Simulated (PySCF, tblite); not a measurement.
**C6H8F3NSi: geometry, infrared bands and NMR shifts**

What infrared bands and NMR shifts should C6H8F3NSi (`C[SiH2]n1ccc(C(F)(F)F)c1`) show?

The runs use tblite 0.8.0 and PySCF 2.14.0, with density-fitted response routines of our own; the level of theory stands in each step. All values are computed, except where a source is named. Atoms count from 0, in the outputs and in this text.

## (1) The starting structure

19 atoms, charge 0, multiplicity 1; geometry from: force field or distance geometry start.

Bonds of the start (Å): C0–Si1 1.88, Si1–N2 1.79, N2–C3 1.35, C3–C4 1.39, C4–C5 1.38, C5–C6 1.47, C6–F7 1.37, C6–F8 1.39, C6–F9 1.41, C5–C10 1.38, C10–N2 1.35, C0–H11 1.08, C0–H12 1.12, C0–H13 1.10, Si1–H14 1.45, Si1–H15 1.45, C3–H16 1.08, C4–H17 1.09, C10–H18 1.09.

## (2) Geometry optimisation with GFN2-xTB

Job settings and geometry (Å):

```
{"job": {"kind": "relax", "xc": "GFN2-xTB", "basis": "xTB"}, "charge": 0, "multiplicity": 1}
C      2.777700     1.074800     0.411700
Si     2.184400    -0.562800    -0.306000
N      0.393900    -0.649900    -0.306400
C     -0.401100    -1.614400    -0.804300
C     -1.727800    -1.263000    -0.584700
C     -1.725900    -0.033100     0.032000
C     -2.870100     0.777300     0.459400
F     -3.813300     0.949400    -0.515800
F     -2.380200     2.043900     0.775100
F     -3.391900     0.191000     1.626100
C     -0.400000     0.322700     0.195400
H      3.693900     1.423700    -0.047600
H      1.992200     1.862200     0.280400
H      2.962300     0.920900     1.485000
H      2.743700    -1.674800     0.438700
H      2.626900    -0.649000    -1.685600
H     -0.024000    -2.522700    -1.259200
H     -2.613300    -1.825000    -0.863700
H     -0.037000     1.238200     0.662200
```

Started as:

```bash
$ OMP_NUM_THREADS=1 python probes_run.py task.json out
```

The driver reads the jobs from task.json and runs them one after another.

What it wrote:

```text
step      E/eV     max force
  0    -974.14246    2.238
  1    -974.36187    1.373
  2    -974.45060    0.671
  3    -974.49573    0.556
  4    -974.51319    0.336
  5    -974.52662    0.435
  6    -974.53835    0.343
  7    -974.54564    0.204
  8    -974.54984    0.146
  9    -974.55319    0.188
 10    -974.55626    0.152
 11    -974.55913    0.111
 12    -974.56180    0.113
 13    -974.56423    0.126
 14    -974.56632    0.124
 15    -974.56827    0.120
 16    -974.57038    0.110
 17    -974.57270    0.118
 18    -974.57512    0.107
 19    -974.57739    0.115
 20    -974.57936    0.102
 21    -974.58101    0.090
 22    -974.58242    0.081
 23    -974.58368    0.071
 24    -974.58496    0.093
 25    -974.58644    0.102
 26    -974.58832    0.125
 27    -974.59049    0.143
 28    -974.59236    0.115
 29    -974.59370    0.093
 30    -974.59478    0.084
 31    -974.59577    0.093
 32    -974.59685    0.094
 33    -974.59791    0.087
 34    -974.59882    0.062
 35    -974.59966    0.065
 36    -974.60063    0.085
 37    -974.60187    0.085
 38    -974.60314    0.090
 39    -974.60407    0.069
 40    -974.60463    0.067
 41    -974.60490    0.084
 42    -974.60530    0.053
 43    -974.60576    0.033
 44    -974.60615    0.042
 45    -974.60649    0.052
 46    -974.60677    0.043
 47    -974.60711    0.048
 48    -974.60756    0.047
 49    -974.60796    0.060
 50    -974.60842    0.061
 51    -974.60900    0.054
 52    -974.60966    0.061
 53    -974.61022    0.045
 54    -974.61060    0.040
 55    -974.61092    0.039
 56    -974.61129    0.052
 57    -974.61174    0.048
 58    -974.61211    0.060
 59    -974.61244    0.049
 60    -974.61267    0.037
 61    -974.61295    0.030
 62    -974.61317    0.037
 63    -974.61347    0.040
 64    -974.61367    0.036
 65    -974.61386    0.041
 66    -974.61411    0.048
 67    -974.61447    0.042
 68    -974.61483    0.042
 69    -974.61513    0.050
 70    -974.61539    0.046
 71    -974.61564    0.035
 72    -974.61585    0.033
 73    -974.61601    0.030
 74    -974.61615    0.031
 75    -974.61625    0.029
 76    -974.61632    0.019
 77    -974.61636    0.011
 78    -974.61638    0.009
```

Relaxation path: (not every step is listed)

| step | energy from step 0 (eV) | largest force (eV/Å) |
| --- | --- | --- |
| 0 | 0.0000 | 2.2375 |
| 1 | -0.2194 | 1.3732 |
| 2 | -0.3081 | 0.6706 |
| 3 | -0.3533 | 0.5558 |
| 4 | -0.3707 | 0.3361 |
| 5 | -0.3842 | 0.4353 |
| 6 | -0.3959 | 0.3430 |
| 7 | -0.4032 | 0.2036 |
| 8 | -0.4074 | 0.1465 |
| 14 | -0.4239 | 0.1238 |
| 20 | -0.4369 | 0.1019 |
| 26 | -0.4459 | 0.1248 |
| 32 | -0.4544 | 0.0936 |
| 38 | -0.4607 | 0.0904 |
| 44 | -0.4637 | 0.0420 |
| 50 | -0.4660 | 0.0613 |
| 56 | -0.4688 | 0.0524 |
| 62 | -0.4707 | 0.0371 |
| 68 | -0.4724 | 0.0421 |
| 73 | -0.4735 | 0.0300 |
| 74 | -0.4737 | 0.0312 |
| 75 | -0.4738 | 0.0290 |
| 76 | -0.4739 | 0.0191 |
| 77 | -0.4739 | 0.0108 |
| 78 | -0.4739 | 0.0092 |

Distances of close pairs at the start and the end, largest changes first:

| bond | before (Å) | after (Å) | change (Å) |
| --- | --- | --- | --- |
| C6–F9 | 1.406 | 1.351 | -0.055 |
| C6–F8 | 1.394 | 1.345 | -0.049 |
| C4–C5 | 1.376 | 1.419 | +0.043 |
| C0–H12 | 1.120 | 1.087 | -0.033 |
| C3–C4 | 1.390 | 1.360 | -0.029 |
| Si1–N2 | 1.793 | 1.767 | -0.026 |
| N2–C3 | 1.345 | 1.367 | +0.022 |
| C6–F7 | 1.368 | 1.347 | -0.021 |

The final coordinates are the input of the step that follows.

## (3) Harmonic vibrations with GFN2-xTB

Job settings and geometry (Å):

```
{"job": {"kind": "ir", "xc": "GFN2-xTB", "basis": "xTB"}, "charge": 0, "multiplicity": 1}
C      2.807771     1.050536     0.389155
Si     2.191558    -0.562401    -0.379693
N      0.426470    -0.560957    -0.304333
C     -0.369109    -1.560279    -0.792118
C     -1.678447    -1.258743    -0.578946
C     -1.689932    -0.000355     0.077141
C     -2.890759     0.741198     0.523659
F     -3.839328     0.825394    -0.428334
F     -2.610554     2.004907     0.890934
F     -3.497159     0.174336     1.589807
C     -0.385806     0.389207     0.226834
H      3.892169     1.091634     0.363466
H      2.436447     1.919816    -0.147175
H      2.503624     1.143790     1.428329
H      2.627706    -1.743439     0.370324
H      2.530593    -0.669054    -1.801238
H      0.069008    -2.418978    -1.258676
H     -2.537506    -1.838269    -0.849552
H      0.003451     1.280908     0.672955
```

What it wrote:

```text
mode    cm-1     km/mol
  1       7.3      0.01
  2      15.1      0.01
  3      87.6      0.16
  4      89.4      0.66
  5     152.3      0.41
  6     164.2      0.35
  7     167.4      1.16
  8     257.4      5.54
  9     318.3     25.28
 10     367.0      1.28
 11     381.2      4.39
 12     462.3     54.73
 13     489.1      2.15
 14     490.3      2.57
 15     535.3      7.38
 16     574.6      4.99
 17     612.3     36.45
 18     649.2      1.93
 19     670.3     50.04
 20     693.3    144.54
 21     763.0     70.98
 22     779.3      3.07
 23     782.7    229.03
 24     796.4      7.08
 25     823.3     93.05
 26     825.8      9.13
 27     838.0    234.46
 28     910.6     30.16
 29     947.3     35.37
 30    1015.6    338.01
 31    1048.9    276.31
 32    1073.1      7.87
 33    1097.3      9.46
 34    1146.9    450.17
 35    1182.5     17.42
 36    1316.2     33.10
 37    1368.5     57.88
 38    1372.0     11.77
 39    1407.2     14.98
 40    1473.0      0.95
 41    1480.3      0.88
 42    1498.7    148.73
 43    1575.9     45.07
 44    2245.2    411.17
 45    2258.4    140.06
 46    3033.4     14.82
 47    3034.3     21.27
 48    3054.0     13.68
 49    3171.1     10.19
 50    3185.9     23.24
 51    3187.1      0.29
```

The strongest bands and the atoms that carry them (share of the mass-weighted mode):

| cm⁻¹ | km/mol | atoms |
| --- | --- | --- |
| 693 | 144.5 | H15 36 %, H14 36 % |
| 783 | 229.0 | Si1 34 %, C0 25 %, H14 16 %, H15 16 % |
| 838 | 234.5 | H11 37 %, C0 14 %, H12 12 %, H13 11 % |
| 1016 | 338.0 | C6 75 %, F9 15 % |
| 1049 | 276.3 | C6 74 %, F8 14 % |
| 1147 | 450.2 | C6 39 %, H18 16 %, N2 15 % |
| 1499 | 148.7 | C3 42 %, C4 22 %, C5 12 %, C10 10 % |
| 2245 | 411.2 | H14 54 %, H15 42 % |

## (4) Shielding tensors: PBE0/pcSseg-1

Settings changed since step 3:

```diff
@@ -1,2 +1,2 @@
-{"job": {"kind": "ir", "xc": "GFN2-xTB", "basis": "xTB"}, "charge": 0, "multiplicity": 1}
+{"job": {"kind": "nmr", "xc": "PBE0", "basis": "pcSseg-1"}, "charge": 0, "multiplicity": 1}
 C      2.807771     1.050536     0.389155
```

With the program's defaults for keys left out, this is: GIAO PBE0/pcSseg-1 NMR shielding, non-relativistic, gas phase.

What it wrote:

```text
coarse grid: 17424 points
cycle   1  E = -876.2097772848  dE =  1.914e+00  |g| = 9.445e-01  |ddm| = 4.183e+00
cycle   2  E = -876.0818161290  dE =  1.280e-01  |g| = 1.336e+00  |ddm| = 1.337e+00
cycle   3  E = -876.3719342535  dE = -2.901e-01  |g| = 7.671e-02  |ddm| = 7.742e-01
cycle   4  E = -876.3727026636  dE = -7.684e-04  |g| = 4.829e-02  |ddm| = 1.033e-01
cycle   5  E = -876.3732037778  dE = -5.011e-04  |g| = 1.040e-02  |ddm| = 4.797e-02
cycle   6  E = -876.3732226658  dE = -1.889e-05  |g| = 5.159e-03  |ddm| = 1.282e-02
cycle   7  E = -876.3732289851  dE = -6.319e-06  |g| = 7.631e-04  |ddm| = 4.823e-03
final grid: 167960 points
cycle   8  E = -876.4545980864  dE = -5.472e-05  |g| = 9.098e-03  |ddm| = 3.989e-02
cycle   9  E = -876.4545868829  dE =  1.120e-05  |g| = 1.208e-02  |ddm| = 1.783e-02
cycle  10  E = -876.4546165152  dE = -2.963e-05  |g| = 1.216e-03  |ddm| = 9.718e-03
cycle  11  E = -876.4546167861  dE = -2.709e-07  |g| = 5.031e-04  |ddm| = 1.403e-03
cycle  12  E = -876.4546168403  dE = -5.421e-08  |g| = 1.553e-04  |ddm| = 5.340e-04
cycle  13  E = -876.4546168447  dE = -4.407e-09  |g| = 4.501e-05  |ddm| = 1.493e-04
cycle  14  E = -876.4546168451  dE = -4.361e-10  |g| = 9.814e-06  |ddm| = 4.620e-05
converged SCF energy = -876.4546168451

GIAO shielding tensors (ppm)
atom      isotropic    diamagn.    paramagn.     s11        s22        s33       span
  0 C      193.874     254.593     -60.718    188.390    192.536    200.698     12.308
  1 Si     375.890     881.489    -505.599    328.674    379.535    419.461     90.788
  2 N       94.559     333.434    -238.876      5.643     71.506    206.527    200.884
  3 C       58.559     251.973    -193.414    -17.262     58.927    134.013    151.275
  4 C       68.999     252.546    -183.547    -13.627     58.789    161.835    175.462
  5 C       62.189     268.740    -206.552     -1.435     49.895    138.106    139.542
  6 C       53.483     239.374    -185.891     50.230     52.350     57.868      7.638
  7 F      241.738     470.243    -228.505    162.627    225.439    337.148    174.521
  8 F      260.626     476.216    -215.590    180.735    242.612    358.530    177.795
  9 F      231.381     470.958    -239.577    144.531    220.471    329.140    184.609
 10 C       60.343     253.133    -192.790    -15.737     57.867    138.899    154.636
 11 H       31.334      27.028       4.306     26.561     27.649     39.791     13.230
 12 H       30.867      32.120      -1.253     26.224     28.985     37.391     11.167
 13 H       30.856      32.152      -1.296     26.173     29.032     37.363     11.190
 14 H       26.398      29.433      -3.035     22.227     25.270     31.696      9.468
 15 H       26.406      29.468      -3.063     22.199     25.341     31.677      9.477
 16 H       24.922      30.949      -6.027     20.874     26.419     27.472      6.597
 17 H       24.778      32.027      -7.250     21.728     25.440     27.165      5.438
 18 H       24.827      36.163     -11.337     19.445     24.279     30.755     11.310
```

Wall time 52 s (1 thread of Arm Neoverse V1, shared host); peak memory 0.97 GiB.

Shifts follow as δ = σ(reference) − σ, with reference shieldings (ppm) from runs at the same level and on the same kind of geometry: ¹H TMS 31.72, ¹³C TMS 186.9, ²⁹Si TMS 349.2, ¹⁹F CFCl3 170.9, ¹⁵N NH3 267.7. The references are single molecules in the gas phase, so shifts against H2O, NH3 or PH3 are not on the usual liquid scales. Atoms listed in one row are averaged.

| atoms | environment | σ (ppm) | δ (ppm) | δ scaled to CDCl3 |
| --- | --- | --- | --- | --- |
| C6 | CF3 carbon | 53.5 | 133.4 | 128.3 |
| C3 | aromatic CH next to a ring nitrogen | 58.6 | 128.4 | 123.4 |
| C10 | aromatic CH next to a ring nitrogen | 60.3 | 126.6 | 121.6 |
| C5 | substituted aromatic carbon | 62.2 | 124.7 | 119.8 |
| C4 | aromatic CH | 69.0 | 117.9 | 113.2 |
| C0 | methyl carbon bonded to Si | 193.9 | -6.9 | -8.7 |
| H17 | hydrogen on an aromatic CH | 24.78 | 6.94 | 6.65 |
| H18 | hydrogen on an aromatic CH next to a ring nitrogen | 24.83 | 6.89 | 6.60 |
| H16 | hydrogen on an aromatic CH next to a ring nitrogen | 24.92 | 6.80 | 6.51 |
| H14, H15 | hydrogen on a silicon bonded to C, N | 26.40 | 5.32 | – |
| H11, H12, H13 | hydrogen on a methyl carbon bonded to Si | 31.02 | 0.70 | 0.76 |
| Si1 | silicon bonded to C, N, 2 H | 375.9 | -26.7 | – |
| N2 | pyrrole-type ring nitrogen | 94.6 | 173.2 | – |
| F7, F8, F9 | fluorine of a CF3 group | 244.6 | -73.6 | – |

The scaled column applies a straight-line fit of computed shieldings to shifts measured in CDCl3, and one for carbons that bear F (root-mean-square error 0.16 ppm for H, 1.9 ppm for C).

Charges from the same density, by scheme (e):

| atoms | Mulliken | IAO | Hirshfeld | ESP fit |
| --- | --- | --- | --- | --- |
| C0 | -0.66 | -0.72 | -0.20 | -0.62 |
| Si1 | 0.79 | 0.91 | 0.42 | 0.68 |
| N2 | -0.71 | -0.33 | -0.10 | -0.01 |
| C3 | 0.19 | -0.11 | -0.03 | -0.27 |
| C4 | -0.09 | -0.21 | -0.09 | -0.19 |
| C5 | -0.47 | -0.13 | -0.08 | -0.17 |
| C6 | 0.96 | 0.80 | 0.25 | 0.60 |
| F7, F8, F9 | -0.28 | -0.29 | -0.11 | -0.20 |
| C10 | 0.27 | -0.09 | -0.03 | -0.16 |

Mayer bond orders: C0–Si1 0.97, Si1–N2 0.78, N2–C3 1.13, C3–C4 1.57, C4–C5 1.31, C5–C6 1.00, C6–F7 0.99, C6–F8 0.98, C6–F9 0.99, C5–C10 1.48, C10–N2 1.13.

Ring of atoms N2, C3, C4, C5, C10: NICS(0) -12.9, NICS(1) -10.9, NICS(1)zz -28.0 ppm.

## (5) Results

| quantity | value |
| --- | --- |
| strongest single infrared mode (GFN2-xTB) | 1147 cm⁻¹, 450 km/mol |
| zero-point energy (GFN2-xTB) | 79.9 kcal/mol |
| ¹³C shifts against TMS (PBE0/pcSseg-1) | 133.4, 128.4, 126.6, 124.7, 117.9, -6.9 ppm |
| ¹H shifts against TMS (PBE0/pcSseg-1) | 6.94, 6.89, 6.80, 5.32, 0.70 ppm |
| ²⁹Si shifts against TMS (PBE0/pcSseg-1) | -26.7 ppm |
| ¹⁵N shifts against NH3 (PBE0/pcSseg-1) | 173.2 ppm |
| ¹⁹F shifts against CFCl3 (PBE0/pcSseg-1) | -73.6 ppm |

**Reading.** Over 78 steps the energy fell by 0.474 eV; of the bonded pairs, C6–F9 changed most, 1.406 to 1.351 Å. No mode is imaginary among the 51: a minimum at this level. The strongest single mode, at 1147 cm⁻¹, has its largest shares on C6, H18 and N2 (the list is cut at 3 atoms). GFN2-xTB is a fitted tight-binding method: band positions and strengths are rough. Its intensities can rank the bands wrongly. At PBE0/pcSseg-1: Shielding is most anisotropic at N2 (span 201 ppm, paramagnetic term -239 ppm). NICS(1)zz of -28 ppm above the planar ring from N2 marks a diatropic (aromatic) ring current.
